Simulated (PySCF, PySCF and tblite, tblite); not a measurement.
**C4H10AsB: a scan of pyramidal angle**

Aim: follow energy and NMR parameters of C4H10AsB (`B[AsH][C@H](C)C=C`) along pyramidal angle.

Programs: PySCF 2.14.0 with density-fitted response routines of our own, and tblite 0.8.0. All values are computed, except where a source is named. Atoms count from 0 throughout.

### 1 The starting structure

16 atoms, charge 0, multiplicity 1; geometry from: force field or distance geometry start.

Bonds of the start (Å): As1–C2 1.98, As1–H8 1.58, B0–As1 2.05, B0–H6 1.19, B0–H7 1.18, C2–C3 1.53, C2–C4 1.51, C2–H9 1.11, C3–H10 1.12, C3–H11 1.10, C3–H12 1.13, C4–C5 1.33, C4–H13 1.09, C5–H14 1.08, C5–H15 1.09.

### 2 GFN2-xTB relaxation, start minimum

Job settings and geometry (Å):

```
{"job": {"xc": "GFN2-xTB", "basis": "xTB", "kind": "relax"}, "charge": 0, "multiplicity": 1}
B      2.513200     0.965700     0.336500
As     1.628500    -0.037500    -1.219700
C     -0.045500    -0.372600    -0.220000
C     -0.840000    -1.469000    -0.934000
C     -0.866700     0.898500    -0.149100
C     -1.917900     1.018300     0.662400
H      2.114200     2.046400     0.628200
H      3.331100     0.442600     1.005000
H      2.265200    -1.405500    -0.758300
H      0.194900    -0.704800     0.811000
H     -0.227800    -2.401900    -0.977700
H     -1.111300    -1.170300    -1.956700
H     -1.774000    -1.708500    -0.354100
H     -0.577100     1.752300    -0.768700
H     -2.221000     0.205200     1.307100
H     -2.473400     1.950100     0.715000
```

Started as:

```sh
$ OMP_NUM_THREADS=1 python ens_run.py task.json out
```

This one command runs the whole study; its stages follow in the order run.

What it wrote:

```text
step      E/eV     max force
  0    -467.66458    1.343
  1    -467.73857    0.935
  2    -467.77990    0.731
  3    -467.79284    0.241
  4    -467.79807    0.166
  5    -467.80131    0.150
  6    -467.80349    0.154
  7    -467.80555    0.154
  8    -467.80807    0.178
  9    -467.81074    0.159
 10    -467.81337    0.174
 11    -467.81607    0.157
 12    -467.81914    0.154
 13    -467.82258    0.165
 14    -467.82576    0.167
 15    -467.82822    0.164
 16    -467.83047    0.152
 17    -467.83323    0.156
 18    -467.83655    0.193
 19    -467.84015    0.229
 20    -467.84398    0.242
 21    -467.84845    0.252
 22    -467.85394    0.285
 23    -467.86079    0.321
 24    -467.86900    0.317
 25    -467.87770    0.277
 26    -467.88563    0.269
 27    -467.89175    0.272
 28    -467.88267    0.723
 29    -467.89883    0.212
 30    -467.90138    0.125
 31    -467.90643    0.108
 32    -467.90807    0.112
 33    -467.91016    0.089
 34    -467.91176    0.084
 35    -467.91354    0.091
 36    -467.91482    0.079
 37    -467.91566    0.087
 38    -467.91647    0.065
 39    -467.91749    0.071
 40    -467.91874    0.111
 41    -467.91997    0.110
 42    -467.92121    0.126
 43    -467.92251    0.085
 44    -467.92408    0.088
 45    -467.92575    0.101
 46    -467.92770    0.115
 47    -467.93006    0.128
 48    -467.93326    0.160
 49    -467.93666    0.164
 50    -467.93960    0.115
 51    -467.94206    0.132
 52    -467.94463    0.130
 53    -467.94709    0.131
 54    -467.94985    0.116
 55    -467.95225    0.156
 56    -467.95474    0.151
 57    -467.95700    0.170
 58    -467.96004    0.151
 59    -467.96288    0.127
 60    -467.96564    0.112
 61    -467.96751    0.163
 62    -467.97031    0.162
 63    -467.97278    0.193
 64    -467.97519    0.124
 65    -467.97673    0.105
 66    -467.97797    0.080
 67    -467.97872    0.066
 68    -467.97926    0.058
 69    -467.97957    0.057
 70    -467.97998    0.050
 71    -467.98045    0.055
 72    -467.98090    0.045
 73    -467.98125    0.042
 74    -467.98150    0.053
 75    -467.98174    0.038
 76    -467.98196    0.033
 77    -467.98212    0.025
 78    -467.98224    0.025
 79    -467.98238    0.029
 80    -467.98253    0.032
 81    -467.98266    0.030
 82    -467.98277    0.025
 83    -467.98285    0.019
 84    -467.98292    0.020
 85    -467.98298    0.024
 86    -467.98305    0.026
 87    -467.98313    0.025
 88    -467.98321    0.025
 89    -467.98327    0.018
 90    -467.98331    0.014
 91    -467.98335    0.013
 92    -467.98339    0.013
 93    -467.98342    0.016
 94    -467.98346    0.019
 95    -467.98351    0.020
 96    -467.98357    0.018
 97    -467.98363    0.018
 98    -467.98369    0.017
 99    -467.98374    0.020
100    -467.98378    0.017
101    -467.98381    0.017
102    -467.98384    0.014
103    -467.98386    0.011
104    -467.98388    0.009
105    -467.98389    0.006
106    -467.98390    0.007
107    -467.98390    0.005
108    -467.98390    0.004
109    -467.98391    0.004
110    -467.98391    0.004
111    -467.98391    0.005
112    -467.98391    0.005
113    -467.98391    0.004
114    -467.98391    0.003
115    -467.98392    0.003
116    -467.98392    0.004
117    -467.98392    0.003
118    -467.98392    0.004
119    -467.98392    0.003
120    -467.98392    0.002
```

Gain 0.319 eV; displacement 0.60 Å root mean square.

### 3 Relaxed scan, pyramidal angle

Job settings and geometry (Å):

```
{"job": {"xc": "GFN2-xTB", "basis": "xTB", "coordinate": [["t", [8, 0, 2, 1], 0.3333333333333333], ["t", [0, 2, 8, 1], 0.3333333333333333], ["t", [2, 8, 0, 1], 0.3333333333333333]], "kind": "drive"}, "charge": 0, "multiplicity": 1}
B      2.319242     0.933579     0.612533
As     1.593290     0.054894    -0.996403
C     -0.233656    -0.496426    -0.273010
C     -0.812283    -1.603681    -1.147640
C     -1.096289     0.710677    -0.266601
C     -1.471612     1.365514     0.819552
H      1.655600     1.673960     1.233107
H      3.445834     0.822858     0.913811
H      2.238425    -1.288891    -0.747606
H     -0.100497    -0.863760     0.749653
H     -0.132654    -2.456572    -1.181096
H     -0.960975    -1.245182    -2.166471
H     -1.771697    -1.941073    -0.755005
H     -1.407067     1.059791    -1.246206
H     -1.188436     1.033520     1.806021
H     -2.084824     2.249734     0.772140
```

What it wrote:

```text
point  coordinate     E/eV
  0    -49.800     -467.98385
  1    -37.400     -467.82847
  2    -19.300     -467.50176
  3      0.000     -467.36358
  4     19.300     -467.51269
  5     37.100     -467.82614
  6     49.200     -467.94269
  7     63.100     -467.65992
```

The highest point is number 3, 14.3 kcal/mol above the first.

### 4 Relaxed scan, pyramidal angle

job is that of step 3.

What it wrote:

```text
point  coordinate     E/eV
  0    -60.400     -467.76959
```

### 5 Shieldings, coordinate held at 63.1: BP86/pcSseg-1

Job settings and geometry (Å):

```
{"job": {"kind": "nmr", "xc": "BP86", "basis": "pcSseg-1", "every": 1, "pop": false}, "charge": 0, "multiplicity": 1}
B      2.282195     0.766754     0.005658
As     1.472708    -0.817318     0.809440
C     -0.453674    -0.714704     0.119429
C     -0.548756    -1.376090    -1.251122
C     -0.972863     0.674552     0.106909
C     -1.660403     1.227012     1.093324
H      1.699442     1.589506    -0.593237
H      3.433426     0.931788     0.190357
H      2.140637    -0.523914    -0.665325
H     -1.032620    -1.301724     0.842804
H     -0.134557    -2.385804    -1.224041
H      0.003184    -0.797318    -1.993408
H     -1.587826    -1.441337    -1.574700
H     -0.746253     1.253133    -0.779397
H     -1.915216     0.673500     1.984607
H     -2.001396     2.247665     1.051630
```

What it wrote:

```text
coarse grid: 57952 points
cycle   1  E = -2418.9862071425  dE = -4.723e-01  |g| = 1.046e+00  |ddm| = 3.642e+00
cycle   2  E = -2418.7610284449  dE =  2.252e-01  |g| = 1.323e+00  |ddm| = 1.718e+00
cycle   3  E = -2419.0894214354  dE = -3.284e-01  |g| = 3.013e-01  |ddm| = 1.623e+00
cycle   4  E = -2419.1176378427  dE = -2.822e-02  |g| = 9.638e-02  |ddm| = 6.027e-01
cycle   5  E = -2419.1202055280  dE = -2.568e-03  |g| = 4.076e-02  |ddm| = 1.324e-01
cycle   6  E = -2419.1205973561  dE = -3.918e-04  |g| = 1.674e-02  |ddm| = 4.943e-02
cycle   7  E = -2419.1206722430  dE = -7.489e-05  |g| = 3.916e-03  |ddm| = 1.690e-02
cycle   8  E = -2419.1206755879  dE = -3.345e-06  |g| = 9.269e-04  |ddm| = 4.510e-03
final grid: 122840 points
cycle   9  E = -2419.1206384534  dE =  7.282e-07  |g| = 1.835e-03  |ddm| = 5.034e-03
cycle  10  E = -2419.1206342253  dE =  4.228e-06  |g| = 4.025e-03  |ddm| = 6.926e-03
cycle  11  E = -2419.1206395437  dE = -5.318e-06  |g| = 3.751e-04  |ddm| = 4.776e-03
cycle  12  E = -2419.1206395739  dE = -3.019e-08  |g| = 1.016e-04  |ddm| = 4.521e-04
cycle  13  E = -2419.1206395768  dE = -2.926e-09  |g| = 2.044e-05  |ddm| = 1.091e-04
cycle  14  E = -2419.1206395769  dE = -8.595e-11  |g| = 3.246e-06  |ddm| = 2.504e-05
converged SCF energy = -2419.1206395769

GIAO shielding tensors (ppm)
atom      isotropic    diamagn.    paramagn.     s11        s22        s33       span
  0 B       37.501     196.839    -159.338    -58.587     37.999    133.090    191.677
  1 As     386.189    2876.825   -2490.636   -338.896    221.159   1276.304   1615.200
  2 C      126.875     249.011    -122.136    109.169    128.831    142.626     33.457
  3 C      154.612     246.957     -92.345    136.344    151.996    175.496     39.152
  4 C       28.097     256.485    -228.387    -90.512     32.894    141.911    232.423
  5 C       67.076     253.421    -186.346    -32.321     80.518    153.029    185.350
  6 H       23.961      31.475      -7.514     16.386     25.707     29.791     13.405
  7 H       24.257      29.526      -5.269     17.672     27.056     28.043     10.371
  8 H       34.111      30.518       3.593     23.860     35.873     42.600     18.740
  9 H       28.439      33.120      -4.680     26.094     27.252     31.972      5.877
 10 H       29.808      29.680       0.128     25.832     28.383     35.210      9.377
 11 H       30.575      31.163      -0.587     27.117     29.842     34.766      7.648
 12 H       30.083      29.156       0.927     26.053     27.159     37.037     10.984
 13 H       24.699      33.447      -8.748     21.333     24.743     28.021      6.688
 14 H       26.538      31.868      -5.330     23.217     25.656     30.741      7.523
 15 H       26.482      29.923      -3.440     23.886     25.436     30.126      6.240
```

It took 44 s on 1 thread of Arm Neoverse V1, shared host; peak memory 0.69 GiB.

Key values: HOMO -5.90 eV, LUMO -2.79 eV; dipole 1.47 D.

Orbitals, density, ELF and potential are computed afterwards from the orbital file.

Frontier orbitals at BP86/pcSseg-1, with the share of their density that lies nearest to each atom:

```
orbital  energy (eV)                     lies on
   HOMO        -5.90  As1 35 %; C5 20 %; C4 12 %
   LUMO        -2.79  As1 45 %; B0 19 %; H8 18 %
```

ELF in a plane through or near 6 of the atoms.

Ten even steps from '0' (0.00) to '9' (1.00):
```
0000000000000000000000000000
0000000000000000000000000000
0000000000000000000000000000
0000000000000000000000000000
0000155410000000111210000000
0003999951110003445542000000
0006999982331015666642000000
0007999922462027854463100000
0002687622662035774664100000
0000002588533478644432100000
0000017999625746731111000000
0000018999413632420000000000
0000002452002687300000000000
0000000000037854310000000000
0000000000199985441000000000
0000000000499982120000000000
0000000000069840000000000000
0000000000000000000000000000
0000000000000000000000000000
0000000000000000000000000000
```
The map spans 11.5 Å across and 10.4 Å up, centred on the molecule. Atoms in the plane (x, y in Å): B0 (-2.1, 1.2), C2 (0.4, -0.6), C5 (2.0, 1.3), H7 (-3.2, 1.6), H8 (-2.2, -0.3), H10 (-0.4, -2.6).

On the surface of density 0.002 e/bohr³ the electrostatic potential runs from -0.61 V near C5 to 0.98 V near As1.

### 6 Shieldings, coordinate held at 0: BP86/pcSseg-1

Job settings and geometry (Å):

```
{"job": {"kind": "nmr", "xc": "BP86", "basis": "pcSseg-1", "every": 1, "pop": false}, "charge": 0, "multiplicity": 1}
B      2.544452     1.195886     0.244984
As     1.566698    -0.348901     0.007387
C     -0.411236    -0.671894    -0.071804
C     -0.760473    -1.472067    -1.320195
C     -1.059211     0.664824    -0.055745
C     -1.652198     1.199814     0.998039
H      1.957411     2.203420     0.368981
H      3.714684     1.127097     0.258684
H      2.153837    -1.705030    -0.178728
H     -0.699139    -1.234154     0.823561
H     -0.226896    -2.423389    -1.328684
H     -0.487746    -0.917937    -2.219688
H     -1.830167    -1.679762    -1.354996
H     -0.998407     1.218396    -0.987003
H     -1.733018     0.667803     1.933184
H     -2.090124     2.183013     0.968223
```

What it wrote:

```text
coarse grid: 57952 points
cycle   1  E = -2418.9824780977  dE = -3.990e-01  |g| = 1.058e+00  |ddm| = 3.609e+00
cycle   2  E = -2418.7571972127  dE =  2.253e-01  |g| = 1.307e+00  |ddm| = 1.743e+00
cycle   3  E = -2419.0762598972  dE = -3.191e-01  |g| = 3.501e-01  |ddm| = 1.580e+00
cycle   4  E = -2419.1115286582  dE = -3.527e-02  |g| = 1.650e-01  |ddm| = 5.948e-01
cycle   5  E = -2419.1200450881  dE = -8.516e-03  |g| = 6.267e-02  |ddm| = 2.220e-01
cycle   6  E = -2419.1210524338  dE = -1.007e-03  |g| = 2.144e-02  |ddm| = 7.563e-02
cycle   7  E = -2419.1211757196  dE = -1.233e-04  |g| = 6.869e-03  |ddm| = 2.287e-02
cycle   8  E = -2419.1211882831  dE = -1.256e-05  |g| = 2.624e-03  |ddm| = 8.649e-03
cycle   9  E = -2419.1211899056  dE = -1.622e-06  |g| = 3.180e-04  |ddm| = 2.314e-03
final grid: 122840 points
cycle  10  E = -2419.1212124265  dE = -8.857e-08  |g| = 5.275e-04  |ddm| = 3.094e-03
cycle  11  E = -2419.1212122459  dE =  1.806e-07  |g| = 1.011e-03  |ddm| = 1.245e-03
cycle  12  E = -2419.1212124535  dE = -2.075e-07  |g| = 2.207e-04  |ddm| = 9.490e-04
cycle  13  E = -2419.1212124671  dE = -1.364e-08  |g| = 2.921e-05  |ddm| = 2.153e-04
cycle  14  E = -2419.1212124673  dE = -2.146e-10  |g| = 9.189e-06  |ddm| = 3.510e-05
converged SCF energy = -2419.1212124673

GIAO shielding tensors (ppm)
atom      isotropic    diamagn.    paramagn.     s11        s22        s33       span
  0 B       59.553     198.630    -139.077    -12.947     49.376    142.231    155.179
  1 As    1168.458    2881.508   -1713.050    819.666   1190.567   1495.140    675.474
  2 C      126.883     248.570    -121.687    109.908    128.215    142.526     32.618
  3 C      156.649     247.466     -90.816    142.088    149.287    178.573     36.484
  4 C       36.951     257.674    -220.723    -77.144     48.614    139.384    216.527
  5 C       60.654     254.091    -193.437    -45.639     74.190    153.409    199.048
  6 H       25.593      31.740      -6.147     19.781     26.311     30.688     10.907
  7 H       25.472      29.069      -3.597     20.154     26.789     29.471      9.317
  8 H       25.578      30.761      -5.182     19.018     21.811     35.905     16.887
  9 H       27.764      33.237      -5.474     24.542     26.601     32.147      7.605
 10 H       30.117      30.163      -0.046     25.585     28.747     36.019     10.434
 11 H       30.091      30.572      -0.481     26.736     28.865     34.670      7.934
 12 H       30.118      29.145       0.973     25.810     27.236     37.308     11.499
 13 H       25.540      33.437      -7.897     22.417     25.492     28.712      6.294
 14 H       26.150      32.190      -6.040     22.301     25.564     30.586      8.284
 15 H       26.259      29.920      -3.662     23.140     25.479     30.156      7.016
```

Wall time 35 s (1 thread of Arm Neoverse V1, shared host); peak memory 0.71 GiB.

Key values: HOMO -5.55 eV, LUMO -1.57 eV; dipole 2.54 D.

### 7 Shieldings, coordinate held at -60.4: BP86/pcSseg-1

Job settings and geometry (Å):

```
{"job": {"kind": "nmr", "xc": "BP86", "basis": "pcSseg-1", "every": 1, "pop": false}, "charge": 0, "multiplicity": 1}
B      2.351307     0.786080     0.570762
As     1.572318     0.156444    -1.141368
C     -0.223712    -0.421451    -0.324219
C     -0.799763    -1.589116    -1.121137
C     -1.143330     0.743619    -0.329318
C     -1.507461     1.421400     0.746475
H      1.740478     0.796495     1.568548
H      3.497738     1.025113     0.620408
H      2.228359    -0.969508    -0.327780
H     -0.030881    -0.734671     0.704700
H     -0.085091    -2.412604    -1.164724
H     -1.027043    -1.279953    -2.141576
H     -1.718388    -1.951809    -0.659759
H     -1.505333     1.043398    -1.308167
H     -1.173315     1.136403     1.731124
H     -2.157612     2.278491     0.692971
```

What it wrote:

```text
coarse grid: 57952 points
cycle   1  E = -2419.0096352884  dE = -5.367e-01  |g| = 9.980e-01  |ddm| = 3.611e+00
cycle   2  E = -2418.8619109503  dE =  1.477e-01  |g| = 1.165e+00  |ddm| = 1.466e+00
cycle   3  E = -2419.0942513732  dE = -2.323e-01  |g| = 2.933e-01  |ddm| = 1.339e+00
cycle   4  E = -2419.1179156819  dE = -2.366e-02  |g| = 1.033e-01  |ddm| = 4.964e-01
cycle   5  E = -2419.1203900168  dE = -2.474e-03  |g| = 3.909e-02  |ddm| = 1.166e-01
cycle   6  E = -2419.1207744953  dE = -3.845e-04  |g| = 1.612e-02  |ddm| = 5.515e-02
cycle   7  E = -2419.1208432918  dE = -6.880e-05  |g| = 2.865e-03  |ddm| = 1.477e-02
cycle   8  E = -2419.1208452989  dE = -2.007e-06  |g| = 9.206e-04  |ddm| = 4.349e-03
final grid: 122840 points
cycle   9  E = -2419.1207963411  dE =  3.055e-07  |g| = 1.546e-03  |ddm| = 3.494e-03
cycle  10  E = -2419.1207947539  dE =  1.587e-06  |g| = 2.780e-03  |ddm| = 4.924e-03
cycle  11  E = -2419.1207969741  dE = -2.220e-06  |g| = 1.602e-04  |ddm| = 3.095e-03
cycle  12  E = -2419.1207969813  dE = -7.183e-09  |g| = 5.320e-05  |ddm| = 2.266e-04
cycle  13  E = -2419.1207969820  dE = -6.848e-10  |g| = 1.209e-05  |ddm| = 5.119e-05
converged SCF energy = -2419.1207969820

GIAO shielding tensors (ppm)
atom      isotropic    diamagn.    paramagn.     s11        s22        s33       span
  0 B       -7.956     195.387    -203.343   -125.584    -18.214    119.930    245.514
  1 As    1239.827    2877.108   -1637.281   1010.630   1188.095   1520.757    510.127
  2 C      123.986     247.117    -123.131    111.217    119.061    141.681     30.464
  3 C      156.119     246.300     -90.181    140.963    149.762    177.630     36.667
  4 C       29.772     256.588    -226.816    -88.296     38.426    139.184    227.480
  5 C       67.518     254.210    -186.691    -30.761     81.411    151.905    182.666
  6 H       21.689      31.306      -9.618      9.585     26.468     29.013     19.428
  7 H       21.978      29.885      -7.907     11.373     26.694     27.868     16.495
  8 H       29.778      29.904      -0.125     21.838     29.638     37.859     16.021
  9 H       28.336      34.635      -6.298     26.410     26.886     31.714      5.304
 10 H       30.187      30.057       0.130     25.888     28.943     35.729      9.841
 11 H       30.141      30.161      -0.020     26.813     28.673     34.938      8.125
 12 H       30.130      29.345       0.785     25.715     27.702     36.975     11.260
 13 H       25.396      32.270      -6.873     22.216     24.893     29.080      6.864
 14 H       26.036      32.715      -6.679     22.723     25.292     30.093      7.371
 15 H       26.657      29.330      -2.673     24.120     25.307     30.545      6.426
```

Run time: 34 s. Hardware: 1 thread of Arm Neoverse V1, shared host; peak memory 0.76 GiB.

Key values: HOMO -6.02 eV, LUMO -2.50 eV; dipole 0.69 D.

### 8 Shieldings, coordinate held at 37.1: BP86/pcSseg-1

Job settings and geometry (Å):

```
{"job": {"kind": "nmr", "xc": "BP86", "basis": "pcSseg-1", "every": 1, "pop": false}, "charge": 0, "multiplicity": 1}
B      2.331909     1.104049     0.042987
As     1.533659    -0.576768     0.510324
C     -0.437827    -0.708598     0.036922
C     -0.623641    -1.411317    -1.301364
C     -0.979456     0.672748     0.031142
C     -1.642933     1.223955     1.034625
H      1.749035     2.099709     0.259261
H      3.485611     1.174420    -0.160643
H      2.144688    -1.656051    -0.341686
H     -0.916824    -1.289563     0.831144
H     -0.199093    -2.415521    -1.266826
H     -0.131773    -0.855613    -2.100907
H     -1.682931    -1.496408    -1.545445
H     -0.772951     1.246956    -0.865637
H     -1.865742     0.672512     1.934902
H     -1.999492     2.239544     0.993664
```

What it wrote:

```text
coarse grid: 57952 points
cycle   1  E = -2419.0183110521  dE = -5.042e-01  |g| = 1.006e+00  |ddm| = 3.583e+00
cycle   2  E = -2418.8769461362  dE =  1.414e-01  |g| = 1.161e+00  |ddm| = 1.435e+00
cycle   3  E = -2419.1001085721  dE = -2.232e-01  |g| = 2.889e-01  |ddm| = 1.290e+00
cycle   4  E = -2419.1248300739  dE = -2.472e-02  |g| = 1.076e-01  |ddm| = 5.162e-01
cycle   5  E = -2419.1292093023  dE = -4.379e-03  |g| = 4.199e-02  |ddm| = 1.786e-01
cycle   6  E = -2419.1297367478  dE = -5.274e-04  |g| = 1.142e-02  |ddm| = 5.560e-02
cycle   7  E = -2419.1297691897  dE = -3.244e-05  |g| = 4.046e-03  |ddm| = 1.323e-02
cycle   8  E = -2419.1297731729  dE = -3.983e-06  |g| = 6.801e-04  |ddm| = 4.153e-03
final grid: 122840 points
cycle   9  E = -2419.1298259183  dE =  4.010e-07  |g| = 1.533e-03  |ddm| = 3.288e-03
cycle  10  E = -2419.1298220007  dE =  3.918e-06  |g| = 4.026e-03  |ddm| = 4.794e-03
cycle  11  E = -2419.1298265324  dE = -4.532e-06  |g| = 2.008e-04  |ddm| = 3.471e-03
cycle  12  E = -2419.1298265510  dE = -1.862e-08  |g| = 3.235e-05  |ddm| = 2.626e-04
cycle  13  E = -2419.1298265512  dE = -2.146e-10  |g| = 7.679e-06  |ddm| = 3.746e-05
converged SCF energy = -2419.1298265512

GIAO shielding tensors (ppm)
atom      isotropic    diamagn.    paramagn.     s11        s22        s33       span
  0 B       17.097     195.378    -178.281    -90.072     -1.059    142.422    232.495
  1 As    1210.954    2878.761   -1667.807    935.172   1181.096   1516.594    581.422
  2 C      127.241     248.577    -121.336    106.973    130.215    144.534     37.561
  3 C      153.760     247.056     -93.296    136.742    147.052    177.486     40.744
  4 C       32.841     257.381    -224.539    -80.108     43.169    135.462    215.570
  5 C       64.082     253.685    -189.603    -39.808     79.221    152.834    192.642
  6 H       23.221      30.805      -7.584     13.348     26.854     29.461     16.114
  7 H       23.089      29.295      -6.206     14.255     27.209     27.802     13.547
  8 H       26.227      30.332      -4.105     19.540     23.414     35.727     16.187
  9 H       28.016      33.004      -4.988     25.616     26.591     31.841      6.225
 10 H       30.111      30.015       0.096     25.771     28.637     35.925     10.153
 11 H       30.305      30.907      -0.602     26.802     29.370     34.743      7.941
 12 H       30.143      29.156       0.986     25.711     27.169     37.549     11.838
 13 H       25.591      33.688      -8.097     22.453     25.668     28.651      6.198
 14 H       26.252      31.854      -5.602     22.734     25.414     30.608      7.874
 15 H       26.322      29.930      -3.608     23.361     25.410     30.194      6.833
```

Wall time 34 s (1 thread of Arm Neoverse V1, shared host); peak memory 0.77 GiB.

This run: HOMO -5.88 eV, LUMO -2.58 eV; dipole 1.77 D.

(Continued in part 2 of 4.)
